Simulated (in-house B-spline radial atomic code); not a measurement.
# Md⁸⁹⁺: RPA and G0W0 on different mean-field starts

G0W0 and RPA are one-shot methods. How much does the choice of start matter for Md⁸⁹⁺?

The numbers are computed with an in-house B-spline radial atomic code, version 1 (RPA, second order, AC-SOSEX and G0W0 (contour deformation) on a scalar-relativistic mean field, all electrons; no spin-orbit coupling, Breit or QED terms, no two-electron picture change), except any that are marked as measured or tabulated.

**1. The system**

* element: mendelevium (Z = 101)
* charge: +89
* electrons: 12
* configuration: [Ne] 3s2
* next ion, run as well: [Ne] 3s1
* Hamiltonian: scalar-relativistic (spin-free one-electron X2C), finite nucleus
* starts: Hartree-Fock, PBE, exchange-only LDA, B3LYP, BLYP

Outer shells as boxes (Hund's rule):

Md89+
```
[Ne] core
3s [↑↓]
```

**2. Run with the Hartree-Fock start**

The run's settings:

```ini
Z = 101
electrons = 12.0
configuration = [Ne] 3s2
hamiltonian = x2c
method = hf
lmax = 9
rms_radius = 5.892056891708521
spin_polarised = False
box_radius = 1.37
intervals = 58
```

On the command line:

```console
> python run_gw.py task.json out
```

One command runs all members of the session, one after another, from task.json.

Main fields of the result record, rounded:

```text
status: converged
energies [hartree]:
  mean_field: -23728.07854
  exx_total: -23728.07854
  exchange: -238.1555824
  rpa: -1.188245
  rpa_summed: -1.1823953
  direct_second_order: -1.2084667
  second_order_exchange: 0.44955924
  sosex: 0.44315941
rpa_by_multipole [hartree]: [-0.345851, -0.5347, -0.163832, -0.0790886, -0.0295392, -0.0138437, -0.00743368, -0.00436443, -0.00272523, -0.000887086, -0.000130591]
polarisability [bohr^3: independent particles, RPA]: [0.000322368, 0.000291629]
gap [hartree]: 62.34456
levels [hartree]:
  - {"name": "3s", "occ": 1, "e": -560.7676, "sx": -11.02895, "vxc": -11.02895, "sc": -0.1739815, "z": 0.9989252, "qp": -560.942, "tail": -0.0004424168}
  - {"name": "2p", "occ": 1, "e": -1185.111, "sx": -29.24333, "vxc": -29.24333, "sc": 0.1484128, "z": 0.99939, "qp": -1184.964, "tail": -0.00126014}
  - {"name": "2s", "occ": 1, "e": -1385.457, "sx": -36.36182, "vxc": -36.36182, "sc": 0.263798, "z": 0.9903295, "qp": -1385.195, "tail": -0.001104046}
  - {"name": "3p", "occ": 0, "e": -498.423, "sx": -3.957183, "vxc": -3.957183, "sc": -0.1149554, "z": 0.998776, "qp": -498.5385, "tail": -0.0005126325}
ion_energies [hartree]:
  mean_field: -23167.32388
  exx_total: -23167.32388
  exchange: -231.0657723
  rpa: -1.031009
  rpa_summed: -1.0255415
  direct_second_order: -1.0430086
  second_order_exchange: 0.40172646
  sosex: 0.39805423
```

Run time: 3 s. Hardware: 1 thread, shared host.

In the record, exx_total is the Hartree-Fock functional on the start's orbitals, rpa_summed the RPA energy up to lmax and rpa the same with the tail beyond it, gap the smallest same-spin excitation energy of the start. For a level, e is the start's value, sx and sc the exchange and correlation self-energies, vxc the start's own term, z the quasi-particle weight, and qp = e + sx − vxc + sc + tail. Deeper levels of weight under 0.85 meet poles of the self-energy and are not shown.

G0W0 moves 3s down by 4.75 eV, to -15264.01 eV.

The largest part of the RPA energy comes from multipole 1 (45 % of the sum).

**3. Run with the PBE start**

The settings differ from step 2 so:

```diff
@@ -4,3 +4,3 @@
 hamiltonian = x2c
-method = hf
+method = pbe,pbe
 lmax = 9
```

Results of the run:

```text
status: converged
energies [hartree]:
  mean_field: -23734.05903
  exx_total: -23728.04589
  exchange: -238.1665587
  rpa: -1.2137037
  rpa_summed: -1.2078465
  direct_second_order: -1.2359362
  second_order_exchange: 0.46085827
  sosex: 0.453648
rpa_by_multipole [hartree]: [-0.35124, -0.551164, -0.166572, -0.0797259, -0.029683, -0.0138893, -0.00745141, -0.00437232, -0.00272912, -0.000888301, -0.000130671]
polarisability [bohr^3: independent particles, RPA]: [0.000353724, 0.000316887]
gap [hartree]: 56.35234
levels [hartree]:
  - {"name": "3s", "occ": 1, "e": -558.1119, "sx": -11.08334, "vxc": -8.427232, "sc": -0.1834626, "z": 0.9987723, "qp": -560.9519, "tail": -0.0004445034}
  - {"name": "2p", "occ": 1, "e": -1175.709, "sx": -29.2383, "vxc": -19.83833, "sc": 0.158933, "z": 0.9993325, "qp": -1184.951, "tail": -0.001262434}
  - {"name": "2s", "occ": 1, "e": -1372.294, "sx": -36.3365, "vxc": -23.18644, "sc": 0.2316631, "z": 0.981186, "qp": -1385.214, "tail": -0.001095085}
  - {"name": "1s", "occ": 1, "e": -5699.73, "sx": -103.0318, "vxc": -65.68177, "sc": 1.458433, "z": 0.9905332, "qp": -5735.622, "tail": -0.0005804169}
  - {"name": "3p", "occ": 0, "e": -501.7595, "sx": -3.996963, "vxc": -7.346209, "sc": -0.1231058, "z": 0.9985446, "qp": -498.5339, "tail": -0.0005170417}
ion_energies [hartree]:
  mean_field: -23172.72755
  exx_total: -23167.29259
  exchange: -231.0716253
  rpa: -1.0459515
  rpa_summed: -1.0404779
  direct_second_order: -1.0585486
  second_order_exchange: 0.40924104
  sosex: 0.40528508
```

Wall time 2.9 s (1 thread, shared host).

G0W0 moves 3s down by 77.3 eV, to -15264.28 eV.

**4. Run with the exchange-only LDA start**

The settings differ from step 3 so:

```diff
@@ -4,3 +4,3 @@
 hamiltonian = x2c
-method = pbe,pbe
+method = lda,
 lmax = 9
```

Results of the run:

```text
status: converged
energies [hartree]:
  mean_field: -23711.95951
  exx_total: -23728.05142
  exchange: -237.9910064
  rpa: -1.2137111
  rpa_summed: -1.2078545
  direct_second_order: -1.2360051
  second_order_exchange: 0.46086006
  sosex: 0.45362353
rpa_by_multipole [hartree]: [-0.350948, -0.551457, -0.166598, -0.0797156, -0.0296786, -0.0138872, -0.00745028, -0.00437172, -0.0027288, -0.000888326, -0.000130634]
polarisability [bohr^3: independent particles, RPA]: [0.000355128, 0.000318027]
gap [hartree]: 56.13596
levels [hartree]:
  - {"name": "3s", "occ": 1, "e": -557.7413, "sx": -11.08035, "vxc": -8.042287, "sc": -0.1833695, "z": 0.998772, "qp": -560.9632, "tail": -0.0004445764}
  - {"name": "2p", "occ": 1, "e": -1175.197, "sx": -29.23066, "vxc": -19.2827, "sc": 0.1593876, "z": 0.9993297, "qp": -1184.987, "tail": -0.001262174}
  - {"name": "2s", "occ": 1, "e": -1370.99, "sx": -36.30053, "vxc": -21.81217, "sc": 0.2417647, "z": 0.9875718, "qp": -1385.237, "tail": -0.001102234}
  - {"name": "1s", "occ": 1, "e": -5694.527, "sx": -102.9182, "vxc": -60.23017, "sc": 1.474165, "z": 0.9907774, "qp": -5735.741, "tail": -0.0005811718}
  - {"name": "3p", "occ": 0, "e": -501.6054, "sx": -3.999102, "vxc": -7.185032, "sc": -0.1230079, "z": 0.9985401, "qp": -498.543, "tail": -0.0005173747}
ion_energies [hartree]:
  mean_field: -23151.13817
  exx_total: -23167.29849
  exchange: -230.9026517
  rpa: -1.0456387
  rpa_summed: -1.0401657
  direct_second_order: -1.0582465
  second_order_exchange: 0.4091186
  sosex: 0.40515598
```

Wall time 2.9 s (1 thread, shared host).

Highest level 3s: -15176.92 eV in the start, -15264.59 eV after G0W0, weight 1.00.

**5. Run with the B3LYP start**

The settings differ from step 4 so:

```diff
@@ -4,3 +4,3 @@
 hamiltonian = x2c
-method = lda,
+method = b3lyp
 lmax = 9
```

Results of the run:

```text
status: converged
energies [hartree]:
  mean_field: -23732.65251
  exx_total: -23728.05816
  exchange: -238.1575276
  rpa: -1.2084502
  rpa_summed: -1.2025945
  direct_second_order: -1.2302497
  second_order_exchange: 0.45849554
  sosex: 0.45146164
rpa_by_multipole [hartree]: [-0.35016, -0.547725, -0.166014, -0.0795966, -0.0296539, -0.0138801, -0.00744782, -0.00437073, -0.00272834, -0.000888076, -0.00013065]
polarisability [bohr^3: independent particles, RPA]: [0.000346976, 0.000311486]
gap [hartree]: 57.53546
levels [hartree]:
  - {"name": "3s", "occ": 1, "e": -558.6975, "sx": -11.07349, "vxc": -9.00336, "sc": -0.1815815, "z": 0.9988039, "qp": -560.9497, "tail": -0.0004441415}
  - {"name": "2p", "occ": 1, "e": -1177.644, "sx": -29.23962, "vxc": -21.77484, "sc": 0.1567235, "z": 0.9993453, "qp": -1184.954, "tail": -0.001261935}
  - {"name": "2s", "occ": 1, "e": -1374.908, "sx": -36.33924, "vxc": -25.80041, "sc": 0.2081046, "z": 0.9658304, "qp": -1385.24, "tail": -0.001098776}
  - {"name": "1s", "occ": 1, "e": -5707.152, "sx": -103.0259, "vxc": -73.08561, "sc": 1.383186, "z": 0.9861964, "qp": -5735.71, "tail": -0.0005773403}
  - {"name": "3p", "occ": 0, "e": -501.1621, "sx": -3.989878, "vxc": -6.738133, "sc": -0.1214694, "z": 0.9985947, "qp": -498.5358, "tail": -0.0005162568}
ion_energies [hartree]:
  mean_field: -23171.46804
  exx_total: -23167.30467
  exchange: -231.0647998
  rpa: -1.0428962
  rpa_summed: -1.0374238
  direct_second_order: -1.0553683
  second_order_exchange: 0.40767731
  sosex: 0.4037823
```

Wall time 3.1 s (1 thread, shared host).

The 3s level moves from -15202.93 to -15264.22 eV (weight 1.00).

**6. Run with the BLYP start**

The settings differ from step 5 so:

```diff
@@ -4,3 +4,3 @@
 hamiltonian = x2c
-method = b3lyp
+method = b88,lyp
 lmax = 9
```

Results of the run:

```text
status: converged
energies [hartree]:
  mean_field: -23735.59683
  exx_total: -23728.0444
  exchange: -238.1757939
  rpa: -1.2137973
  rpa_summed: -1.2079401
  direct_second_order: -1.2360348
  second_order_exchange: 0.46089311
  sosex: 0.45368098
rpa_by_multipole [hartree]: [-0.351288, -0.551202, -0.16658, -0.0797258, -0.0296831, -0.0138894, -0.00745146, -0.00437236, -0.00272914, -0.00088832, -0.000130668]
polarisability [bohr^3: independent particles, RPA]: [0.000353648, 0.000316814]
gap [hartree]: 56.35164
levels [hartree]:
  - {"name": "3s", "occ": 1, "e": -558.1817, "sx": -11.0851, "vxc": -8.500011, "sc": -0.183584, "z": 0.9987708, "qp": -560.9508, "tail": -0.0004445763}
  - {"name": "2p", "occ": 1, "e": -1175.786, "sx": -29.23945, "vxc": -19.92091, "sc": 0.1588887, "z": 0.9993326, "qp": -1184.947, "tail": -0.001262426}
  - {"name": "2s", "occ": 1, "e": -1372.359, "sx": -36.33702, "vxc": -23.25644, "sc": 0.2392255, "z": 0.986858, "qp": -1385.202, "tail": -0.001101385}
  - {"name": "1s", "occ": 1, "e": -5700.165, "sx": -103.0353, "vxc": -66.13336, "sc": 1.457758, "z": 0.9905523, "qp": -5735.61, "tail": -0.0005804598}
  - {"name": "3p", "occ": 0, "e": -501.8301, "sx": -3.997953, "vxc": -7.419752, "sc": -0.1232254, "z": 0.9985433, "qp": -498.532, "tail": -0.0005171477}
ion_energies [hartree]:
  mean_field: -23174.30583
  exx_total: -23167.29159
  exchange: -231.0818783
  rpa: -1.0460022
  rpa_summed: -1.0405286
  direct_second_order: -1.0586004
  second_order_exchange: 0.40926428
  sosex: 0.40530771
```

Run time: 2.9 s. Hardware: 1 thread, shared host.

The 3s level moves from -15188.90 to -15264.25 eV (weight 1.00).

**7. The members side by side**

| start | level | mean field (eV) | G0W0 (eV) | weight | RPA (hartree) | RPA+SOSEX (hartree) | α, direct RPA (bohr³) | time | miss (eV) |
| --- | --- | --- | --- | --- | --- | --- | --- | --- | --- |
| Hartree-Fock | 3s | -15259.26 | -15264.01 | 0.999 | -1.18824 | -0.74509 | 0.0002916 | 3 s | +64.0 |
| PBE | 3s | -15187.00 | -15264.28 | 0.999 | -1.21370 | -0.76006 | 0.0003169 | 2.9 s | +64.3 |
| exchange-only LDA | 3s | -15176.92 | -15264.59 | 0.999 | -1.21371 | -0.76009 | 0.0003180 | 2.9 s | +64.6 |
| B3LYP | 3s | -15202.93 | -15264.22 | 0.999 | -1.20845 | -0.75699 | 0.0003115 | 3.1 s | +64.2 |
| BLYP | 3s | -15188.90 | -15264.25 | 0.999 | -1.21380 | -0.76012 | 0.0003168 | 2.9 s | +64.2 |

The miss is the G0W0 removal energy (the level with its sign changed) less the tabulated theoretical ionisation energy, 15200 ± 300 eV. Times are single runs on a shared host.

Removal energy from total energies of the two species (eV):

| start | mean field | HF functional | RPA | RPA+SOSEX | second order |
| --- | --- | --- | --- | --- | --- |
| Hartree-Fock | 15258.9 | 15258.9 | 15263.2 | 15262.0 | 15262.1 |
| PBE | 15274.6 | 15258.9 | 15263.4 | 15262.1 | 15262.3 |
| exchange-only LDA | 15260.7 | 15258.9 | 15263.4 | 15262.1 | 15262.3 |
| B3LYP | 15270.6 | 15258.9 | 15263.4 | 15262.1 | 15262.3 |
| BLYP | 15273.5 | 15258.9 | 15263.4 | 15262.1 | 15262.3 |

**8. Summary of results**

```
                                          quantity                                                               value
   highest level, mean field (range over the runs)                                           -15259.26 to -15176.92 eV
         highest level, G0W0 (range over the runs)                                           -15264.59 to -15264.01 eV
                            RPA correlation energy                                            -1.214 to -1.188 hartree
                                         RPA+SOSEX                                          -0.7601 to -0.7451 hartree
tabulated theoretical ionisation energy (3s shell)  15200 ± 300 eV (NIST Atomic Spectra Database, ionization energies)
               G0W0 removal energy less that value                                                   +64.0 to +64.6 eV
```

The starts spread the highest level over 82.3 eV; after G0W0 0.58 eV remain, 0.70 % of that. On the semilocal starts the correction is downwards, 75 to 88 eV, since their self-interaction lifts occupied levels. The RPA energy is largest in size on BLYP and smallest on Hartree-Fock, 2.1 % apart; over the runs it loosely follows the gap of the start, as smaller excitation energies give more correlation. All G0W0 removal energies agree with the tabulated theoretical ionisation energy, 15200 ± 300 eV, within its uncertainty. Read as a removal energy, the bare PBE level is off by -13.0 eV (-0.086 %) and the nearest bare level, B3LYP's, by +2.93 eV. As differences of total energies the mean miss over the starts is 68 eV for mean field, 63 eV for RPA, 62 eV for RPA+SOSEX. The reference's uncertainty exceeds the spread between them.
